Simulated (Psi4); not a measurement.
# CHClGaNO (SMILES O=C=[N][GaH][Cl]): SVWN5/6-31G(d) (spherical functions)

What is the vertical ionisation energy of CHClGaNO at SVWN5/6-31G* (spherical functions)? 

Program for the calculation: Psi4 1.11.

1 further run of the same task is left out (set aside as unsound or not needed).

## (1) The molecule

The species is CHClGaNO (6 atoms), meant as a singlet with charge 0. SMILES: `O=C=[N][GaH][Cl]`. The shape is that of a PBE0-D4/def2-TZVP optimisation. This is one conformer, not always the lowest.

Bond lengths: O1–C2 1.163 Å, C2–N3 1.203 Å, N3–Ga4 1.824 Å, Ga4–Cl5 2.132 Å, Ga4–H6 1.540 Å. Angles: O1–C2–N3 176.4°, C2–N3–Ga4 142.4°, N3–Ga4–Cl5 115.2°, N3–Ga4–H6 121.8°, Cl5–Ga4–H6 123.0°.

## (2) The energy at SVWN5/6-31G(d) (spherical functions)

Input file chclgano.xyz:

```xyz
6
CHClGaNO
O     -0.700200    -2.626600    -0.696700
C     -0.691800    -1.486000    -0.467600
N     -0.756800    -0.304700    -0.247900
Ga     0.248500     1.124400     0.275700
Cl     2.297400     0.694600     0.677800
H     -0.354900     2.534400     0.412700
```

Input file calc.py:

```python
import psi4

psi4.set_memory(1600000000)
psi4.set_num_threads(1)
psi4.core.set_output_file('output.dat', False)

with open('chclgano.xyz') as f:
    atoms = ''.join(f.readlines()[2:])
molecule = psi4.geometry('0 1\n' + atoms + 'symmetry c1\nno_reorient\nno_com')

options = {'basis': '6-31G*', 'reference': 'rks', 'puream': True, 'e_convergence': 1e-09, 'd_convergence': 1e-08, 'scf_type': 'pk', 'dft_radial_points': 99, 'dft_spherical_points': 590}
psi4.set_options(options)

result, w = psi4.energy('scf', dft_functional={"name": "SVWN5", "x_functionals": {"LDA_X": {}}, "c_functionals": {"LDA_C_VWN": {}}}, return_wfn=True)
psi4.oeprop(w, 'MULLIKEN_CHARGES', 'LOWDIN_CHARGES', 'MAYER_INDICES', title='SCF')
print('E =', round(result, 9))
for k, v in sorted(psi4.core.scalar_variables().items()):
    print(f'{k:45s} {v:18.10f}')
```

Started as:

```sh
python calc.py
```

output.dat:

```text
[...]
  Running in c1 symmetry.
[...]
  Nuclear repulsion =  378.168382856798132
[...]
  Multiplicity = 1
[...]
  Nalpha       = 35
  Nbeta        = 35
[...]
    Number of basis functions: 94
[...]
   @RKS iter   1: -2545.31499859534779   -7.86360e-01   3.39538e-02 ADIIS/DIIS
[...]
   @RKS iter  16: -2547.70057021044477    0.00000e+00   1.91474e-09 DIIS
[...]
    Orbital Energies [Eh]
    ---------------------
    Doubly Occupied:
       1A   -370.265043     2A   -100.295448     3A    -45.336812
       4A    -40.240225     5A    -40.236769     6A    -40.236145
       7A    -18.671447     8A    -13.894737     9A     -9.917590
      10A     -9.139594    11A     -6.997472    12A     -6.991595
      13A     -6.990110    14A     -5.321448    15A     -3.669381
      16A     -3.662025    17A     -3.659659    18A     -1.020875
      19A     -0.860333    20A     -0.810569    21A     -0.798012
      22A     -0.797438    23A     -0.795952    24A     -0.794869
      25A     -0.735657    26A     -0.513876    27A     -0.449113
      28A     -0.423221    29A     -0.421552    30A     -0.390460
      31A     -0.340799    32A     -0.307723    33A     -0.293425
      34A     -0.278254    35A     -0.275095
[...]
  @RKS Final Energy: -2547.70057021044477
   => Energetics <=
    Nuclear Repulsion Energy =            378.1683828567981323
    One-Electron Energy =               -4299.6656370938017062
    Two-Electron Energy =                1492.4905759399980525
    DFT Exchange-Correlation Energy =    -118.6938919134390602
    Empirical Dispersion Energy =           0.0000000000000000
    VV10 Nonlocal Energy =                  0.0000000000000000
    Total Energy =                      -2547.7005702104447664
[...]
 Multipole Moments:
 ------------------------------------------------------------------------------------
     Multipole            Electronic (a.u.)      Nuclear  (a.u.)        Total (a.u.)
 ------------------------------------------------------------------------------------
 L = 1.  Multiply by 2.5417464519 to convert [e a0] to [Debye]
 Dipole X            :        -59.5293309           59.2512288           -0.2781021
 Dipole Y            :        -31.5839364           32.3848035            0.8008671
 Dipole Z            :        -19.4985513           19.5917356            0.0931843
 Magnitude           :                                                    0.8528846
[...]
  Mulliken Charges: (a.u.)
   Center  Symbol    Alpha    Beta     Spin     Total
       1     O     4.13405  4.13405  0.00000 -0.26809
       2     C     2.77094  2.77094  0.00000  0.45813
       3     N     3.63701  3.63701  0.00000 -0.27401
       4    GA    15.50861 15.50861  0.00000 -0.01722
       5    CL     8.52661  8.52661  0.00000 -0.05322
       6     H     0.42279  0.42279  0.00000  0.15442
   Total alpha = 35.00000, Total beta = 35.00000, Total charge = -0.00000
  Lowdin Charges: (a.u.)
   Center  Symbol    Alpha    Beta     Spin     Total
[...]
```

Standard output:

```text
E = -2547.70057021
CURRENT ENERGY                                  -2547.7005702104
CURRENT REFERENCE ENERGY                        -2547.7005702104
DD SOLVATION ENERGY                                 0.0000000000
DFT FUNCTIONAL TOTAL ENERGY                     -2547.7005702104
DFT TOTAL ENERGY                                -2547.7005702104
DFT VV10 ENERGY                                     0.0000000000
DFT XC ENERGY                                    -118.6938919134
GRID ELECTRONS ALPHA                               34.9999999907
GRID ELECTRONS BETA                                34.9999999907
GRID ELECTRONS TOTAL                               69.9999999813
NUCLEAR REPULSION ENERGY                          378.1683828568
ONE-ELECTRON ENERGY                             -4299.6656370938
PCM POLARIZATION ENERGY                             0.0000000000
PE ENERGY                                           0.0000000000
SCF ITERATION ENERGY                            -2547.7005702104
SCF ITERATIONS                                     16.0000000000
SCF TOTAL ENERGY                                -2547.7005702104
TWO-ELECTRON ENERGY                              1492.4905759400
XC GRID RADIAL POINTS                              99.0000000000
XC GRID SPHERICAL POINTS                          590.0000000000
XC GRID TOTAL POINTS                           335948.0000000000
```

It took 8.1 s on 1 thread of Intel Xeon 6975P-C (Granite Rapids), shared host; peak memory 0.54 GiB.

## (3) The doublet cation at the same level

Input file calc.dat:

```
memory 1600 mb

molecule geom {
  1 2
  O     -1.32318623    -4.96355464    -1.31657219
  C     -1.30731253    -2.80813302    -0.88363594
  N     -1.43014473    -0.57579955    -0.46846311
  Ga     0.46959694     2.12480805     0.52099749
  Cl     4.34145680     1.31260377     1.28085637
  H     -0.67066380     4.78932189     0.77988997
  units au
  symmetry c1
  no_reorient
  no_com
}

set basis 6-31G*
set reference uks
set puream true
set e_convergence 1e-09
set d_convergence 1e-08
set scf_type pk
set dft_radial_points 99
set dft_spherical_points 590
set maxiter 100

E, wfn = energy("scf", dft_functional={"name": "SVWN5", "x_functionals": {"LDA_X": {}}, "c_functionals": {"LDA_C_VWN": {}}}, return_wfn=True)
oeprop(wfn, "WIBERG_LOWDIN_INDICES", "MULLIKEN_CHARGES", "MAYER_INDICES")
```

Started as:

```sh
psi4 -n 1 calc.dat calc.out
```

calc.out (excerpt; [...] marks lines left out):

```text
[...]
  Running in c1 symmetry.
[...]
  Nuclear repulsion =  378.168383066356114
[...]
  Multiplicity = 2
[...]
  Nalpha       = 35
  Nbeta        = 34
[...]
    Number of basis functions: 94
[...]
   @UKS iter   1: -2544.75208904276269   -2.23449e-01   3.42696e-02 DIIS/ADIIS
[...]
   @UKS iter  22: -2547.30797085568520   -4.32010e-11   7.16968e-09 DIIS
[...]
   @S^2 Observed:                7.524887453E-01
[...]
  @UKS Final Energy: -2547.30797085568520
   => Energetics <=
    Nuclear Repulsion Energy =            378.1683830663561139
    One-Electron Energy =               -4283.4174135551584186
    Two-Electron Energy =                1476.2706200526306475
    DFT Exchange-Correlation Energy =    -118.3295604195134842
    Empirical Dispersion Energy =           0.0000000000000000
    VV10 Nonlocal Energy =                  0.0000000000000000
    Total Energy =                      -2547.3079708556851983
[...]
 Multipole Moments:
 ------------------------------------------------------------------------------------
     Multipole            Electronic (a.u.)      Nuclear  (a.u.)        Total (a.u.)
 ------------------------------------------------------------------------------------
 L = 1.  Multiply by 2.5417464519 to convert [e a0] to [Debye]
 Dipole X            :        -58.6865583           59.2512288            0.5646705
 Dipole Y            :        -31.7942710           32.3848034            0.5905324
 Dipole Z            :        -19.3534869           19.5917355            0.2382487
 Magnitude           :                                                    0.8510839
[...]
  Mulliken Charges: (a.u.)
   Center  Symbol    Alpha    Beta     Spin     Total
       1     O     4.17412  3.92536  0.24875 -0.09948
       2     C     2.66995  2.72488 -0.05492  0.60517
       3     N     3.77139  3.38099  0.39039 -0.15238
       4    GA    15.44328 15.46185 -0.01856  0.09487
       5    CL     8.56245  8.13773  0.42472  0.29981
       6     H     0.37881  0.36919  0.00962  0.25200
   Total alpha = 35.00000, Total beta = 34.00000, Total charge =  1.00000
  Mayer Bond Indices:
[...]
```

It took 14 s on 1 thread of Intel Xeon 6975P-C (Granite Rapids), shared host; peak memory 0.54 GiB.

## (4) Results

At SVWN5/6-31G* (spherical functions):

| quantity | value |
| --- | --- |
| singlet CHClGaNO: total energy | -2547.70057 Eh |
| singlet CHClGaNO: dipole moment | 2.17 D |
| singlet CHClGaNO: HOMO energy | -7.49 eV |
| singlet CHClGaNO: LUMO energy | -2.84 eV |
| singlet CHClGaNO: HOMO–LUMO gap | 4.64 eV |
| doublet cation: total energy | -2547.30797 Eh |
| doublet cation: HOMO energy (highest over α and β) | -13.87 eV |
| doublet cation: LUMO energy (lowest over α and β) | -13.84 eV |
| doublet cation: ⟨S²⟩ | 0.752 |
| vertical ionisation energy (to the doublet cation) | 10.683 eV |

**Reading.** Removing an electron at fixed nuclei costs 10.68 eV (1031 kJ/mol). The negative HOMO energy of the first species, 7.49 eV, lies 3.20 eV below that difference. Mulliken charges (doublet cation) run from -0.15 on N3 to +0.61 on C2; they depend strongly on the basis.
